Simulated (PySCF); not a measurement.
**BLYP/def2-TZVPPD (core potential) run of TlF (SMILES [F][Tl])**

What is the energy change on altering one bond length of TlF at BLYP/def2-TZVPPD (core potential)? Input form: a Python script.

Program for the calculation: PySCF 2.14.0.

1 further run of the same task is left out (set aside as unsound or not needed).

### Step 1. The system as given

TlF: 2 atoms, total charge 0, spin state singlet. As SMILES, `[F][Tl]`. Geometry: the measured bond length.

Bond lengths: F1–Tl2 2.084 Å.

### Step 2. The energy at BLYP/def2-TZVPPD (core potential)

calc.py reads:

```python
from pyscf import gto, dft

mol = gto.M(
    atom='''
F        0.000000       0.000000       0.000000
Tl       0.000000       0.000000       2.084438
''',
    verbose=3,
    spin=0,
    max_memory=1860,
    basis='def2-tzvppd',
    ecp={'Tl': 'def2-svp'},
)

mf = dft.RKS(mol, xc='blyp')
mf.grids.level = 5
mf.conv_tol = 1e-10
mf.kernel()
if not mf.converged:
    mf = mf.newton().run(mf.mo_coeff, mf.mo_occ)

e_tot = mf.e_tot
print('E = %.10f Eh' % e_tot)
```

Command:

```console
OMP_NUM_THREADS=1 python calc.py
```

Output:

```text
converged SCF energy = -272.446361131155
E = -272.4463611312 Eh
```

Run time: 26 s. Hardware: 1 thread of Intel Xeon at 2.50GHz (Skylake/Cascade Lake), shared host; peak memory 0.45 GiB.

### Step 3. The distorted shape at the same level

run.py reads:

```python
from pyscf import gto, dft

mol = gto.M(
    atom='''
F    0.000000   0.000000  -0.625362
Tl   0.000000   0.000000   2.084438
''',
    spin=0,
    basis='def2-tzvppd',
    ecp={'Tl': 'def2-svp'},
    max_memory=1860,
    verbose=3,
)

mf = dft.RKS(mol, xc='blyp')
mf.grids.level = 5
mf.conv_tol = 1e-10
mf.kernel()
if not mf.converged:
    mf = mf.newton().run(mf.mo_coeff, mf.mo_occ)

e_final = mf.e_tot
print(f'total energy: {e_final:.8f} hartree')
```

Command:

```console
OMP_NUM_THREADS=1 python run.py
```

Output:

```text
converged SCF energy = -272.415913851778
total energy: -272.41591385 hartree
```

It took 22 s on 1 thread of Intel Xeon at 2.50GHz (Skylake/Cascade Lake), shared host; peak memory 0.45 GiB.

### Step 4. Results

At BLYP/def2-TZVPPD (core potential):

| quantity | value |
| --- | --- |
| first shape: total energy | -272.44636 Eh |
| first shape: dipole moment | 3.90 D |
| first shape: HOMO energy | -6.63 eV |
| first shape: LUMO energy | -2.25 eV |
| first shape: HOMO–LUMO gap | 4.38 eV |
| distorted shape: total energy | -272.41591 Eh |
| distorted shape: dipole moment | 7.62 D |
| distorted shape: HOMO energy | -5.42 eV |
| distorted shape: LUMO energy | -3.03 eV |
| distorted shape: HOMO–LUMO gap | 2.39 eV |
| energy change with the F1–Tl2 bond stretched from 2.084 to 2.710 Å | 0.829 eV |

In words: With the F1–Tl2 bond stretched from 2.084 to 2.710 Å the energy rises by 0.83 eV (79.9 kJ/mol). The first shape isn't relaxed at this level, so the change isn't measured from a minimum.
